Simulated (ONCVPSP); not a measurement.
# Pseudopotential generation for copper: ONCV, PBEsol

Task: generate the file, and judge it by its errors in other configurations, its logarithmic derivatives, its ghosts and its cutoff.

Program: ONCVPSP 4.0.1.1 (patched build). Reference atom: PBEsol, scalar-relativistic, spherical and spin-unpolarised. All values are calculated.

### Step 1. Settings

Typed settings, in words:

- element: copper (Cu, Z = 29)
- type: optimised norm-conserving Vanderbilt (ONCV)
- frozen core: [Ne]
- valence charge: 19
- reference configuration: 3s2 3p6 3d10 4s1
- partial waves: 3s+4s: rc 1.10 bohr, ncon 3, nbas 7, qcut 10.2 1/bohr, 2 projectors; 3p: rc 1.15 bohr, ncon 4, nbas 7, qcut 8.9 1/bohr, 2 projectors, debl 3.9 Ha; 3d: rc 1.35 bohr, ncon 4, nbas 9, qcut 8.1 1/bohr, 2 projectors, debl 0.3 Ha
- local potential: polynomial inside 1.05 bohr (lpopt 5, dvloc0 4 Ha)
- core correction: Teter function, fcfact 4.75, rcfact 1.15

### Step 2. Generation

Cu.dat

```
# ATOM AND REFERENCE CONFIGURATION
# atsym  z   nc   nv     iexc    psfile
  Cu 29.00    3    4  -116133      upf
#
#   n    l    f
    1    0    2.00
    2    0    2.00
    2    1    6.00
    3    0    2.00
    3    1    6.00
    3    2   10.00
    4    0    1.00
#
# PSEUDOPOTENTIAL AND OPTIMIZATION
# lmax
    2
#
#   l,   rc,      ep,       ncon, nbas, qcut
    0    1.10    0.00    3    7   10.20
    1    1.15    0.00    4    7    8.90
    2    1.35    0.00    4    9    8.10
#
# LOCAL POTENTIAL
# lloc, lpopt,  rc(5),   dvloc0
    4    5    1.05    4.00
#
# VANDERBILT-KLEINMAN-BYLANDER PROJECTORs
# l, nproj, debl
    0    2    1.90
    1    2    3.90
    2    2    0.30
#
# MODEL CORE CHARGE
# icmod, fcfact, rcfact
    3    4.75    1.15
#
# LOG DERIVATIVE ANALYSIS
# epsh1, epsh2, depsh
   -6.00    5.00    0.04
#
# OUTPUT GRID
# rlmax, drl
    6.00    0.01
#
# TEST CONFIGURATIONS
# ncnf
    4
# nvcnf
#   n    l    f
    4
    3    0    2.00
    3    1    6.00
    3    2   10.00
    4    0    0.00
#
    4
    3    0    2.00
    3    1    6.00
    3    2    9.00
    4    0    0.00
#
    4
    3    0    2.00
    3    1    6.00
    3    2    8.00
    4    0    0.00
#
    4
    3    0    2.00
    3    1    6.00
    3    2    9.00
    4    0    2.00
#
```

Command:

```sh
$ oncvpsp.x < Cu.dat > Cu.out
```

What the program wrote to Cu.out (without the consistency checks and plot data):

```text
ONCVPSP  (Optimized Norm-Conservinng Vanderbilt PSeudopotential)
scalar-relativistic version 4.0.1.1, modified

#   n    l    f        energy (Ha)
    1    0    2.00    -3.2497347E+02
    2    0    2.00    -3.9007500E+01
    2    1    6.00    -3.3677990E+01
    3    0    2.00    -4.2042910E+00
    3    1    6.00    -2.6459231E+00
    3    2   10.00    -1.8594224E-01
    4    0    1.00    -1.6936025E-01

Reference configufation results
  iterations    41
  all-electron total energy (Ha)   -1.65349048D+03

Begin loop to  construct optimized pseudo wave functions
and semi-local pseudopoentials for all angular momenta

Calculating optimized projector #   1

 for l=   0

    Fraction of norm inside rc  0.914840
    Optimizing pswf for qcut=  10.21 a_B^-1,  ecut=  52.12 Ha
    Residual kinetic energy error=  9.73D-06 Ha

    Energy error per electron        Cutoff
         Ha          eV             Ha
         0.01000     0.27211       27.08
         0.00100     0.02721       37.59
         0.00010     0.00272       44.99
         0.00001     0.00027       53.70

Calculating optimized projector #   2

 for l=   0

    Fraction of norm inside rc  0.025475
    Optimizing pswf for qcut=  10.21 a_B^-1,  ecut=  52.12 Ha
    Residual kinetic energy error=  3.12D-06 Ha

    Energy error per electron        Cutoff
         Ha          eV             Ha
         0.01000     0.27211        9.22
         0.00100     0.02721       30.11
         0.00010     0.00272       40.82
         0.00001     0.00027       48.33

   Wellstate for l =  1  n =  5
     eigenvalue =   1.2541
     asymptotic potential =   1.7541
     half-point radius =  3.8093

Calculating optimized projector #   1

 for l=   1

    Fraction of norm inside rc  0.895693
    Optimizing pswf for qcut=   8.92 a_B^-1,  ecut=  39.76 Ha
    Residual kinetic energy error=  8.47D-04 Ha

    Energy error per electron        Cutoff
         Ha          eV             Ha
         0.01000     0.27211       31.77
         0.00100     0.02721       39.23
         0.00010     0.00272       96.99
         0.00001     0.00027      117.84

Calculating optimized projector #   2

 for l=   1

    Fraction of norm inside rc  0.035516
    Optimizing pswf for qcut=   8.92 a_B^-1,  ecut=  39.76 Ha
    Residual kinetic energy error=  1.72D-04 Ha

    Energy error per electron        Cutoff
         Ha          eV             Ha
         0.01000     0.27211       25.06
         0.00100     0.02721       34.00
         0.00010     0.00272       41.86
         0.00001     0.00027       69.99

   Wellstate for l =  2  n =  4
     eigenvalue =   0.1141
     asymptotic potential =   0.6141
     half-point radius = 15.0358

Calculating optimized projector #   1

 for l=   2

    Fraction of norm inside rc  0.767301
    Optimizing pswf for qcut=   8.11 a_B^-1,  ecut=  32.92 Ha
    Residual kinetic energy error=  1.20D-02 Ha

    Energy error per electron        Cutoff
         Ha          eV             Ha
         0.01000     0.27211       34.45
         0.00100     0.02721      153.29
         0.00010     0.00272      180.35
         0.00001     0.00027      315.47

Calculating optimized projector #   2

 for l=   2

    Fraction of norm inside rc  0.012808
    Optimizing pswf for qcut=   8.11 a_B^-1,  ecut=  32.92 Ha
    Residual kinetic energy error=  2.66D-04 Ha

    Energy error per electron        Cutoff
         Ha          eV             Ha
         0.01000     0.27211       20.48
         0.00100     0.02721       28.94
         0.00010     0.00272       38.90
         0.00001     0.00027      146.78

Construct Vanderbilt / Kleinmman-Bylander projectors

B matrix Hermiticity error, ll=   0
   1   2    4.2900E-04

  Orthonormal projector coefficients  7.2991E+00 -1.3240E+00

B matrix Hermiticity error, ll=   1
   1   2   -4.3527E-04

  Orthonormal projector coefficients -4.9582E+00 -1.3131E+00

B matrix Hermiticity error, ll=   2
   1   2    1.1379E-05

  Orthonormal projector coefficients -2.6342E+01 -6.8094E+00

Model core correction analysis
  based on d2Exc/dn_idn_j

d2excae - all-electron derivatives

   -4.240909D-02   -3.944669D-02   -2.751166D-02   -1.532318D-03
   -3.944685D-02   -3.792420D-02   -2.718616D-02   -1.868360D-03
   -2.751200D-02   -2.718637D-02   -2.463616D-02   -7.531538D-03
   -1.532249D-03   -1.868159D-03   -7.528075D-03   -3.748604D-02

d2excps - pseudofunction derivatives with no core correction

   -5.320659D-02   -4.372524D-02   -2.579515D-02   -2.251198D-03
   -4.372650D-02   -4.138477D-02   -2.714858D-02   -2.152345D-03
   -2.579528D-02   -2.714876D-02   -2.577844D-02   -7.313046D-03
   -2.251592D-03   -2.152164D-03   -7.309578D-03   -3.752014D-02

rms 2nd derivative error    3.294657E-03

rmatch, rhocmatch    0.3715   54.6508

Teter function model core charge with specified parameters

d2excps - pseudofunction derivatives with core correction

   -4.402530D-02   -4.092686D-02   -2.551850D-02   -1.773441D-03
   -4.092695D-02   -3.989822D-02   -2.693633D-02   -2.011536D-03
   -2.551870D-02   -2.693651D-02   -2.573125D-02   -7.300076D-03
   -1.773384D-03   -2.011347D-03   -7.296608D-03   -3.749520D-02

rms 2nd derivative error    1.129849E-03

Pseudoatom total energy -188.379828

Diagnostic tests using Vanderbilt-Kleinman-Bylander pseudopotentials
  1 or more projectors used as specified by nproj input data

   l    rcore       rmatch      e in        delta e   norm test  slope test

   0   1.1036626   1.1371722  -4.2042910   0.0000302   1.0002727   1.0002710
   0   1.1036626   1.1371722  -0.1693602   0.0000072   1.0000681   1.0000559

   1   1.1508592   1.1858018  -2.6459231  -0.0000175   1.0002316   1.0002408
   1   1.1508592   1.1858018   1.2540769   0.0000450   1.0003343   1.0003343

   2   1.3525947   1.3936624  -0.1859422  -0.0000072   1.0001334   1.0001343
   2   1.3525947   1.3936624   0.1140578  -0.0000014   1.0002044   1.0002044

 Testing for bound ghosts
   n   l    E NL Schr. Eq   E Basis Diag.   E Cutoff

   1   0       -4.204261       -4.204280    155.68
   2   0       -0.169353        0.124278    155.68

   2   1       -2.645941       -2.645892    168.71

   3   2       -0.185949       -0.180842    242.31

 Testing for highly-localized positive-energy ghosts
       l    <radius>/rc     E Basis Diag.   E Cutoff

Test configuration 0

   n   l     f        eae           eps        diff
   1   0  2.0000 -324.97347039
   2   0  2.0000  -39.00749990
   2   1  6.0000  -33.67798976
   3   0  2.0000   -4.20429104   -4.20426088    3.02D-05
   3   1  6.0000   -2.64592314   -2.64594063   -1.75D-05
   3   2 10.0000   -0.18594224   -0.18594947   -7.23D-06
   4   0  1.0000   -0.16936025   -0.16935304    7.20D-06

    Total energies and differences
      AE_ref= -1.65349048D+03  AE_tst= -1.65349048D+03  dif=  0.00D+00
      PS_ref= -1.88379828D+02  PS_tst= -1.88379828D+02  dif= -1.36D-11
      PSP excitation error=  1.36D-11

Test configuration 1

   n   l     f        eae           eps        diff
   1   0  2.0000 -325.28907822
   2   0  2.0000  -39.31314948
   2   1  6.0000  -33.98450218
   3   0  2.0000   -4.51954537   -4.51971816   -1.73D-04
   3   1  6.0000   -2.96243084   -2.96201344    4.17D-04
   3   2 10.0000   -0.50135177   -0.50182385   -4.72D-04

    Total energies and differences
      AE_ref= -1.65349048D+03  AE_tst= -1.65319260D+03  dif=  2.98D-01
      PS_ref= -1.88379828D+02  PS_tst= -1.88082248D+02  dif=  2.98D-01
      PSP excitation error=  2.97D-04

Test configuration 2

   n   l     f        eae           eps        diff
   1   0  2.0000 -325.91458699
   2   0  2.0000  -39.95090070
   2   1  6.0000  -34.62084051
   3   0  2.0000   -5.14282741   -5.14198682    8.41D-04
   3   1  6.0000   -3.58067272   -3.58006410    6.09D-04
   3   2  9.0000   -1.08797326   -1.08663744    1.34D-03

    Total energies and differences
      AE_ref= -1.65349048D+03  AE_tst= -1.65240935D+03  dif=  1.08D+00
      PS_ref= -1.88379828D+02  PS_tst= -1.87298919D+02  dif=  1.08D+00
      PSP excitation error=  2.25D-04

Test configuration 3

psatom: WARNING lschvkbb convergence error n,l,iter=   3   2   3
ea(ii),et,emin,emax -1.859495E-01 -2.045444E-01 -2.045444E-01 -2.045444E-01
run_config: WARNING for fully non-local PS atom, stg. 1
 WARNING no output for configuration 4

Test configuration 4

   n   l     f        eae           eps        diff
   1   0  2.0000 -325.16519108
   2   0  2.0000  -39.22057682
   2   1  6.0000  -33.88892368
   3   0  2.0000   -4.39894928   -4.39582742    3.12D-03
   3   1  6.0000   -2.83583983   -2.83433314    1.51D-03
   3   2  9.0000   -0.35081469   -0.34763632    3.18D-03
   4   0  2.0000   -0.21431783   -0.21489796   -5.80D-04

    Total energies and differences
      AE_ref= -1.65349048D+03  AE_tst= -1.65341747D+03  dif=  7.30D-02
      PS_ref= -1.88379828D+02  PS_tst= -1.88308328D+02  dif=  7.15D-02
      PSP excitation error=  1.51D-03
```

It took 3.9 s on 1 thread of Intel Xeon Platinum 8488C, shared host.

Partial waves on a coarse radial grid (AE all-electron, PS pseudo):

```csv
r (bohr),3s AE,3s PS
0.068,-0.0042,0.1872
0.135,-0.6527,0.3700
0.202,-0.6011,0.5483
0.270,-0.1443,0.7204
0.338,0.3877,0.8773
0.405,0.8206,1.0095
0.473,1.1163,1.1136
0.540,1.2721,1.1803
0.608,1.3222,1.2088
0.675,1.2960,1.1983
0.742,1.2222,1.1536
0.810,1.1198,1.0799
0.878,1.0052,0.9864
0.945,0.8901,0.8835
1.013,0.7776,0.7762
1.080,0.6745,0.6743
1.148,0.5795,0.5793
1.215,0.4961,0.4960
1.283,0.4216,0.4215
1.350,0.3578,0.3577
1.418,0.3019,0.3018
1.485,0.2546,0.2545
1.553,0.2136,0.2136
1.620,0.1794,0.1794
1.688,0.1500,0.1499
1.755,0.1255,0.1255
```

Densities times 4π (e/bohr³); a dash where the program caps the true core:

```csv
r (bohr),pseudo valence,true core,model core
0.068,17.59,–,239.5
0.202,31.04,–,126
0.338,48.86,97.84,31.08
0.473,59.63,9.004,2.695
0.608,56.84,0.7708,0.01392
0.742,42.65,0.0658,0.004342
0.878,26.25,0.005442,6.869e-05
1.013,13.78,0.0004647,6.315e-05
1.148,6.715,4.031e-05,2.554e-05
1.283,3.675,3.524e-06,0
1.418,2.238,3.554e-07,0
1.553,1.43,0,0
1.688,0.9558,0,0
```

### Step 3. Transferability, from the output's test configurations

1 test gave no usable energy difference (3s2 3p6 3d8 4s0).

The tests as a table, with energies relative to 3s2 3p6 3d10 4s1.

| valence configuration | charge | ΔE all-electron (eV) | error AE − PS (meV) |
| --- | --- | --- | --- |
| 3s2 3p6 3d10 4s0 | +1 | 8.106 | +8.1 |
| 3s2 3p6 3d9 4s0 | +2 | 29.419 | +6.1 |
| 3s2 3p6 3d9 4s2 | 0 | 1.987 | +41 |

### Step 4. Does it scatter like the atom?

Taken from the files of the generation run. The phase is arctan(r·R′/R) of the radial function R, unwrapped, with energies in Ha. A pole is an energy at which the radial function vanishes at the test radius. The pseudo phase is shifted by a multiple of π to meet the all-electron one at the reference energy. Levels narrower than the energy grid can be missing from the poles. The last column is the largest difference on the grid between −0.5 and +0.5 Ha.

```tsv
channel	radius (bohr)	reference (Ha)	poles AE	poles PS	window around the reference with phases within 0.05 rad (Ha)	largest difference near zero (rad)
s	1.12	-0.17	-3.03	-3.03	the whole range	0.000
p	1.16	-2.65	-1.57	-1.57	the whole range	0.000
d	1.37	-0.19	0.51	0.51	the whole range	0.000
```

Phases (rad) along the scan:

```csv
E (Ha),p AE,p PS,d AE,d PS
-5.96,1.091,1.091,1.309,1.309
-5.40,1.003,1.003,1.292,1.292
-4.84,0.853,0.853,1.272,1.272
-4.28,0.548,0.548,1.247,1.247
-3.72,-0.119,-0.119,1.215,1.215
-3.16,-0.894,-0.894,1.171,1.171
-2.60,-1.286,-1.286,1.107,1.107
-2.04,-1.474,-1.474,1.002,1.002
-1.48,-1.587,-1.587,0.791,0.791
-0.92,-1.667,-1.667,0.211,0.211
-0.36,-1.734,-1.734,-0.904,-0.904
0.20,-1.797,-1.797,-1.430,-1.430
0.76,-1.862,-1.862,-1.654,-1.654
1.32,-1.938,-1.938,-1.809,-1.810
1.88,-2.032,-2.032,-1.971,-1.971
2.44,-2.160,-2.160,-2.201,-2.202
3.00,-2.348,-2.347,-2.613,-2.615
3.56,-2.634,-2.634,-3.287,-3.289
4.12,-3.045,-3.044,-3.871,-3.871
4.68,-3.497,-3.496,-4.183,-4.182
```

### Step 5. Convergence and ghost test

Read off the output, the cutoffs (Ha) at which the residual kinetic energy of the hardest occupied pseudo-wave falls to 1 and 0.1 mHa per electron: 153 Ha and 180 Ha.

The program's own ghost test: no bound ghost flagged; no localised positive-energy state flagged.

Cutoff (Ha) at which the first wave of each channel reaches a given error (Ha per electron):

```csv
error,s,p,d
1.0e-02,27.1,31.8,34.5
3.2e-03,32.9,35.4,78.1
1.0e-03,37.6,39.2,153.3
3.2e-04,41.5,58.2,168.0
1.0e-04,45.0,97.0,180.3
3.2e-05,48.1,109.0,224.9
1.0e-05,53.7,117.8,315.5
```

### Step 6. Results

| quantity | value |
| --- | --- |
| cutoffs for 1 and 0.1 mHa per electron, occupied waves | 153 Ha and 180 Ha |
| bound ghosts | none found |
| GHOST(+) flags | none at low energy |
| largest test error (AE − PS) | +41 meV, for 3s2 3p6 3d9 4s2 (1 test unsolved) |
| largest phase difference near zero energy, channels read | 0.000 rad |
| rms error of d²Exc/dn², without and with the model core | 3.29 and 1.13 mHa |

The worst unpolarised test, 3s2 3p6 3d9 4s2, is off by 41 meV on 2.0 eV; by total energies transferability rates as fair where solved. Of the tests 1 gave no usable energy difference, which is a warning in itself. It counts as very hard, with 153 Ha needed at the looser tolerance. At the looser tolerance the 3d wave is the slowest; 3p needs 39 Ha. The program's ghost test flags no bound state. Near zero energy the phases of the channels with partial waves agree within 0.001 rad. These are tests on the free atom; a crystal test is still owed.
